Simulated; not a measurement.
Debugging a rigid torsion scan of C₃H₆AlBr, SMILES C=[C](Br)[AlH][CH3] (Python API).

`c3h6albr.py`
```python
'''Energy of C3H6AlBr as one group turns about a bond.'''

import dft as az
from ase import Atoms


def main() -> None:
    atoms = Atoms(['C', 'C', 'Br', 'Al', 'C', 'H', 'H', 'H', 'H', 'H', 'H'], positions=[
        (0.1315, 1.8476, 0.4481),
        (0.1283, 1.2758, -0.7478),
        (0.2866, 2.3003, -2.3665),
        (0.0883, -0.6762, -0.8875),
        (-0.1794, -1.7943, 0.746),
        (-0.0233, 1.3413, 1.3547),
        (0.1758, 2.9761, 0.4998),
        (0.1145, -1.3757, -2.3212),
        (-0.2267, -2.8436, 0.5305),
        (0.6924, -1.6125, 1.4512),
        (-1.1226, -1.4959, 1.3132),
    ])

    # relax first, so that the scan starts from a minimum
    first = (
        az.Crystal.molecule_from_ase(atoms).calculation()
        .basis(gaussian='def2-SVP')
        .functional('CAM-B3LYP')
        .spin('collinear', total=3)
        .relax(force_tolerance=0.02, max_steps=30)
    )
    atoms.positions = first.run(threads=1).report['positions_ang']

    start = atoms.get_dihedral(4, 3, 1, 0)
    energies = {}
    for turn in range(0, 360, 40):
        turned = atoms.copy()
        turned.set_dihedral(4, 3, 1, 0, start + turn, indices=[0, 1, 2, 5, 6])
        setup = (
            az.Crystal.molecule_from_ase(turned).calculation()
            .basis(gaussian='def2-SVP')
            .functional('CAM-B3LYP')
            .spin('collinear', total=3)
        )
        energies[round((start + turn) % 360)] = setup.run(threads=1).report['free_energy_ev']
    floor = min(energies.values())
    print('dihedral C4-Al3-C1-C0 (deg)   E - E(min) (eV)')
    for angle, e in sorted(energies.items()):
        print(f'{angle:8d} {(e - floor):14.3f}  ' + '#' * int(30 * (e - floor) / max(max(energies.values()) - floor, 1e-9)))


if __name__ == '__main__':
    main()
```

```console
$ python c3h6albr.py
Traceback (most recent call last):
  File "c3h6albr.py", line 51, in <module>
    main()
    ~~~~^^
  File "c3h6albr.py", line 30, in main
    atoms.positions = first.run(threads=1).report['positions_ang']
                      ~~~~~~~~~^^^^^^^^^^^
  ...
dft.GaussianBasisError: a molecule whose nuclei and cores have a total charge of 72 cannot have a net charge of 0 together with 3 unpaired electrons
$ echo $?
1
```
(Library frames cut from the traceback.)

What is wrong, and how is it mended?

The fault: the count of unpaired electrons doesn't fit the count of electrons. The correction:

```diff
--- before
+++ after
@@ -26,4 +26,3 @@
         .functional('CAM-B3LYP')
-        .spin('collinear', total=3)
-        .relax(force_tolerance=0.02, max_steps=30)
+        .relax(force_tolerance=0.02, max_steps=80)
     )
@@ -40,3 +39,2 @@
             .functional('CAM-B3LYP')
-            .spin('collinear', total=3)
         )
```

After the fix:

Output of `python c3h6albr.py`:
```text
dihedral C4-Al3-C1-C0 (deg)   E - E(min) (eV)
       1          0.005  #
      41          0.048  #############
      81          0.107  ##############################
     121          0.078  #####################
     161          0.000
     201          0.003
     241          0.083  #######################
     281          0.105  #############################
     321          0.044  ############
```

The scan is rigid and the energies are electronic, in a modest basis. With rigid groups the curve can differ much from the relaxed path, the start wasn't checked as a minimum of this torsion, and equivalent turns needn't return to the same energy. Finished in 120 s on 1 thread of Arm Neoverse V1, with other jobs on the host, peak memory 0.46 GiB.
